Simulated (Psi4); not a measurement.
**CHFNSi (SMILES N#C[SiH]F): USCAN/def2-TZVP (sweep point 8)**

Aim: the vertical ionisation energy of CHFNSi at USCAN/def2-TZVP (sweep point 8), from 2 runs. 

The results are computed with Psi4 1.11.

4 further runs of the same task are left out: 4 set aside as unsound or not needed.

### Step 1. The structure to begin with

CHFNSi: 5 atoms, total charge 0, spin state doublet. SMILES: `N#C[SiH]F`. The shape is that of a PBE0-D4/def2-TZVP optimisation.

Bond lengths: N1–C2 1.154 Å, C2–Si3 1.837 Å, Si3–F4 1.591 Å, Si3–H5 1.482 Å. Angles: N1–C2–Si3 173.9°, C2–Si3–F4 108.1°, C2–Si3–H5 109.3°, F4–Si3–H5 109.8°.

### Step 2. A single-point energy at USCAN/def2-TZVP (sweep point 8)

chfnsi.dat

```
memory 1.6 GB

molecule molecule1 {
  0 2
  N      1.347400    -1.164000     1.391300
  C      0.713800    -0.590000     0.616200
  Si    -0.146100     0.297600    -0.743500
  F     -1.590300    -0.347100    -0.917700
  H     -0.274900     1.730000    -0.387600
  units angstrom
  symmetry c1
}

set {
  basis                def2-TZVP
  reference            uks
  puream               true
  scf_type             pk
  dft_radial_points    250
  dft_spherical_points 1202
  maxiter              150
}

e, wfn = energy('scan', return_wfn=True)
```

Launch:

```
$ psi4 -n 1 chfnsi.dat chfnsi.out
```

chfnsi.out:

```text
Psi4 1.11 release

   => Loading Basis Set <=

    Name: DEF2-TZVP
    Role: ORBITAL
    Keyword: BASIS

         ---------------------------------------------------------
                                   SCF
                              UKS Reference
                        1 Threads,   1525 MiB Core
         ---------------------------------------------------------

  ==> Geometry <==

    Molecular point group: c1
    Full point group: C1

    Geometry (in Angstrom), charge = 0, multiplicity = 2:

       Center              X                  Y                   Z               Mass
    ------------   -----------------  -----------------  -----------------  -----------------
         N            1.443962547199    -0.894970836370     1.550105709956    14.003074004430
         C            0.810362547199    -0.320970836370     0.775005709956    12.000000000000
         SI          -0.049537452801     0.566629163630    -0.584694290044    27.976926534650
         F           -1.493737452801    -0.078070836370    -0.758894290044    18.998403162730
         H           -0.178337452801     1.999029163630    -0.228794290044     1.007825032230

  Running in c1 symmetry.

  Rotational constants: A =      0.72231  B =      0.11665  C =      0.10200 [cm^-1]
  Rotational constants: A =  21654.16543  B =   3497.17110  C =   3057.91413 [MHz]
  Nuclear repulsion =  130.764801251187777

  Charge       = 0
  Multiplicity = 2
  Electrons    = 37
  Nalpha       = 19
  Nbeta        = 18

  ==> Algorithm <==

  SCF Algorithm Type is PK.
  DIIS enabled.
  MOM disabled.
  Fractional occupation disabled.
  Guess Type is SAD.
  Energy threshold   = 1.00e-06
  Density threshold  = 1.00e-06
  Integral threshold = 1.00e-12

  ==> Primary Basis <==

  Basis Set: DEF2-TZVP
    Blend: DEF2-TZVP
    Number of shells: 50
    Number of basis functions: 136
    Number of Cartesian functions: 156
    Spherical Harmonics?: true
    Max angular momentum: 3

  ==> DFT Potential <==

   => LibXC <=

    Version 7.1.2

   => Composite Functional: SCAN <=

    Deriv               =              1
    GGA                 =           TRUE
    Meta                =           TRUE

    Exchange Hybrid     =          FALSE
    MP2 Hybrid          =          FALSE

   => Exchange Functionals <=

    1.0000   XC_MGGA_X_SCAN

   => Correlation Functionals <=

    1.0000   XC_MGGA_C_SCAN

   => LibXC Density Thresholds  <==

    XC_MGGA_C_SCAN:  1.00E-15
    XC_MGGA_X_SCAN:  1.00E-15

   => Molecular Quadrature <=

    Radial Scheme          =       TREUTLER
    Pruning Scheme         =           NONE
    Nuclear Scheme         =       TREUTLER

    Blocking Scheme        =         OCTREE
    BS radius alpha        =              1
    Pruning alpha          =              1
    Radial Points          =            250
    Spherical Points       =           1202
    Total Points           =        1427511
    Total Blocks           =           9352
    Max Points             =            256
    Max Functions          =            131
    Weights Tolerance      =       1.00E-15

  ==> Integral Setup <==

  Using in-core PK algorithm.
   Calculation information:
      Number of atoms:                   5
      Number of AO shells:              50
      Number of primitives:             93
      Number of atomic orbitals:       156
      Number of basis functions:       136

      Integral cutoff                 1.00e-12
      Number of threads:                 1

  Performing in-core PK
  Using 86797172 doubles for integral storage.
  We computed 686260 shell quartets total.
  Whereas there are 813450 unique shell quartets.

  ==> DiskJK: Disk-Based J/K Matrices <==

    J tasked:                  Yes
    K tasked:                   No
    wK tasked:                  No
    Memory [MiB]:             1029
    Schwarz Cutoff:          1E-12

  Cached 1.1% of DFT collocation blocks in 0.115 [GiB].

  Minimum eigenvalue in the overlap matrix is 5.0804452513E-04.
  Reciprocal condition number of the overlap matrix is 9.1293759031E-05.
    Using symmetric orthogonalization.

  ==> Pre-Iterations <==

  SCF Guess: Superposition of Atomic Densities via on-the-fly atomic UHF (no occupation information).

   -------------------------
    Irrep   Nso     Nmo
   -------------------------
     A        136     136
   -------------------------
    Total     136     136
   -------------------------

  ==> Iterations <==

                        Total Energy        Delta E     RMS |[F,P]|

   @UKS iter SAD:  -482.15381578226828   -4.82154e+02   0.00000e+00
   @UKS iter   1:  -482.52284645262210   -3.69031e-01   5.94562e-03 DIIS/ADIIS
   @UKS iter   2:  -480.21137911106769    2.31147e+00   1.40808e-02 DIIS/ADIIS
   @UKS iter   3:  -482.67909195820141   -2.46771e+00   4.12023e-03 DIIS/ADIIS
   @UKS iter   4:  -482.77383437137257   -9.47424e-02   2.70795e-03 DIIS/ADIIS
   @UKS iter   5:  -482.82900891425112   -5.51745e-02   4.62705e-04 DIIS/ADIIS
   @UKS iter   6:  -482.83063850181179   -1.62959e-03   2.27701e-04 DIIS/ADIIS
   @UKS iter   7:  -482.83099089826970   -3.52396e-04   9.07749e-05 DIIS
   @UKS iter   8:  -482.83104941592558   -5.85177e-05   1.66236e-05 DIIS
   @UKS iter   9:  -482.83105422953759   -4.81361e-06   6.13485e-06 DIIS
   @UKS iter  10:  -482.83105538303528   -1.15350e-06   3.36493e-06 DIIS
   @UKS iter  11:  -482.83105578609093   -4.03056e-07   1.45817e-06 DIIS
   @UKS iter  12:  -482.83105586570622   -7.96153e-08   5.12032e-07 DIIS
  Energy and wave function converged.

  ==> Post-Iterations <==

   Electrons on quadrature grid:
      Nalpha   =   19.0000000104 ; deviation = 1.045e-08
      Nbeta    =   18.0000000089 ; deviation = 8.902e-09
      Ntotal   =   37.0000000193 ; deviation = 1.935e-08

   @Spin Contamination Metric:   4.909392338E-03
   @S^2 Expected:                7.500000000E-01
   @S^2 Observed:                7.549093923E-01
   @S   Expected:                5.000000000E-01
   @S   Observed:                5.000000000E-01

    Orbital Energies [Eh]
    ---------------------

    Alpha Occupied:

       1A    -65.908673     2A    -24.515599     3A    -14.188270
       4A    -10.076733     5A     -5.288947     6A     -3.632535
       7A     -3.630193     8A     -3.627623     9A     -1.189963
      10A     -0.895913    11A     -0.591750    12A     -0.492471
      13A     -0.451036    14A     -0.439766    15A     -0.397279
      16A     -0.356309    17A     -0.345799    18A     -0.342935
      19A     -0.243410

    Alpha Virtual:

      20A     -0.087794    21A     -0.053039    22A      0.011627
      23A      0.028300    24A      0.058389    25A      0.105969
      26A      0.147214    27A      0.155255    28A      0.190401
      29A      0.221391    30A      0.247215    31A      0.259975
      32A      0.274512    33A      0.298745    34A      0.325870
      35A      0.356316    36A      0.367820    37A      0.422501
      38A      0.447243    39A      0.466902    40A      0.493716
      41A      0.510370    42A      0.573410    43A      0.628208
      44A      0.664629    45A      0.666708    46A      0.678699
      47A      0.736130    48A      0.773593    49A      0.830874
      50A      0.883721    51A      0.897995    52A      0.941679
      53A      0.956547    54A      0.979006    55A      1.008853
      56A      1.023910    57A      1.047683    58A      1.059505
      59A      1.095526    60A      1.163227    61A      1.201415
      62A      1.263222    63A      1.274316    64A      1.295203
      65A      1.315926    66A      1.369439    67A      1.383743
      68A      1.443147    69A      1.476365    70A      1.540610
      71A      1.556887    72A      1.722187    73A      1.765268
      74A      1.774137    75A      1.855552    76A      1.920287
      77A      1.985885    78A      2.076862    79A      2.124665
      80A      2.224436    81A      2.272758    82A      2.378072
      83A      2.446717    84A      2.466648    85A      2.510302
      86A      2.549740    87A      2.611268    88A      2.709241
      89A      2.736186    90A      2.753904    91A      2.902289
      92A      2.939718    93A      3.034587    94A      3.048832
      95A      3.067309    96A      3.082829    97A      3.263403
      98A      3.297856    99A      3.314592   100A      3.476448
     101A      3.491733   102A      3.541564   103A      3.693271
     104A      4.021521   105A      4.066624   106A      4.070431
     107A      4.242375   108A      4.552528   109A      4.560238
     110A      4.705699   111A      4.711317   112A      5.025189
     113A      5.036589   114A      5.501525   115A      5.598877
     116A      5.616729   117A      5.900314   118A      6.037432
     119A      6.242856   120A      6.494570   121A      6.960461
     122A      6.961284   123A      6.970917   124A      6.987508
     125A      7.007236   126A      7.042862   127A      7.239337
     128A      8.358192   129A      8.382774   130A      8.622913
     131A      8.657442   132A      8.828654   133A     11.338741
     134A     22.540712   135A     31.996207   136A     56.894823

    Beta Occupied:

       1A    -65.905268     2A    -24.512639     3A    -14.185906
       4A    -10.076884     5A     -5.285980     6A     -3.627137
       7A     -3.624935     8A     -3.623131     9A     -1.185711
      10A     -0.891509    11A     -0.578548    12A     -0.487921
      13A     -0.445339    14A     -0.429943    15A     -0.389012
      16A     -0.348481    17A     -0.344219    18A     -0.337750

    Beta Virtual:

      19A     -0.150202    20A     -0.076487    21A     -0.029887
      22A      0.042172    23A      0.043368    24A      0.073843
      25A      0.116374    26A      0.162311    27A      0.185775
      28A      0.202652    29A      0.246890    30A      0.260745
      31A      0.273137    32A      0.290935    33A      0.316629
      34A      0.334915    35A      0.369439    36A      0.387677
      37A      0.430389    38A      0.461104    39A      0.476964
      40A      0.499640    41A      0.520682    42A      0.579421
      43A      0.636093    44A      0.669361    45A      0.675048
      46A      0.687626    47A      0.744165    48A      0.785093
      49A      0.848556    50A      0.897559    51A      0.931440
      52A      0.960998    53A      0.974628    54A      0.998985
      55A      1.021230    56A      1.047986    57A      1.066011
      58A      1.093994    59A      1.114535    60A      1.185478
      61A      1.224292    62A      1.273872    63A      1.299722
      64A      1.311145    65A      1.328917    66A      1.376317
      67A      1.391705    68A      1.460801    69A      1.493277
      70A      1.554080    71A      1.565963    72A      1.736017
      73A      1.774370    74A      1.789708    75A      1.865491
      76A      1.929985    77A      1.992669    78A      2.085684
      79A      2.133420    80A      2.235138    81A      2.281510
      82A      2.391750    83A      2.457082    84A      2.475576
      85A      2.521910    86A      2.563997    87A      2.617547
      88A      2.722101    89A      2.745579    90A      2.764878
      91A      2.911802    92A      2.950045    93A      3.044190
      94A      3.057900    95A      3.075114    96A      3.090312
      97A      3.277012    98A      3.311659    99A      3.318758
     100A      3.488334   101A      3.498023   102A      3.552226
     103A      3.699785   104A      4.034091   105A      4.077554
     106A      4.081743   107A      4.252896   108A      4.566276
     109A      4.574305   110A      4.715700   111A      4.721520
     112A      5.034628   113A      5.037499   114A      5.507979
     115A      5.608253   116A      5.618827   117A      5.904709
     118A      6.046834   119A      6.248648   120A      6.500913
     121A      6.969385   122A      6.970080   123A      6.982311
     124A      6.997660   125A      7.018503   126A      7.048737
     127A      7.247914   128A      8.368430   129A      8.393001
     130A      8.635084   131A      8.661938   132A      8.836923
     133A     11.344798   134A     22.541153   135A     31.997741
     136A     56.895809

    Final Occupation by Irrep:
              A
    DOCC [    18 ]
    SOCC [     1 ]
    NA   [    19 ]
    NB   [    18 ]

  @UKS Final Energy:  -482.83105586570622

   => Energetics <=

    Nuclear Repulsion Energy =            130.7648012511877766
    One-Electron Energy =                -926.0133429934985543
    Two-Electron Energy =                 356.4585332848142230
    DFT Exchange-Correlation Energy =     -44.0410474082096925
    Empirical Dispersion Energy =           0.0000000000000000
    VV10 Nonlocal Energy =                  0.0000000000000000
    Total Energy =                       -482.8310558657062188

  UHF NO Occupations:
  HONO-2 :   17  A 1.9995879
  HONO-1 :   18  A 1.9982961
  HONO-0 :   19  A 1.0000000
  LUNO+0 :   20  A 0.0017039
  LUNO+1 :   21  A 0.0004121
  LUNO+2 :   22  A 0.0001648
  LUNO+3 :   23  A 0.0001073

Computation Completed

Properties will be evaluated at   0.000000,   0.000000,   0.000000 [a0]

Properties computed using the SCF density matrix

 Multipole Moments:

 ------------------------------------------------------------------------------------
     Multipole            Electronic (a.u.)      Nuclear  (a.u.)        Total (a.u.)
 ------------------------------------------------------------------------------------

 L = 1.  Multiply by 2.5417464519 to convert [e a0] to [Debye]
 Dipole X            :         -1.4927787            1.2366637           -0.2561150
 Dipole Y            :         -1.1631824            1.9626300            0.7994476
 Dipole Z            :         -1.2921844            0.4841691           -0.8080153
 Magnitude           :                                                    1.1651609

 ------------------------------------------------------------------------------------

	total time  =        274 seconds =       4.57 minutes

    Psi4 run time: 0:04:33.84
```

It took 4.6 min on 1 thread of Intel Xeon Platinum 8375C at 2.90GHz (Ice Lake), shared host; peak memory 1.1 GiB.

(Continued in part 2 of 2.)
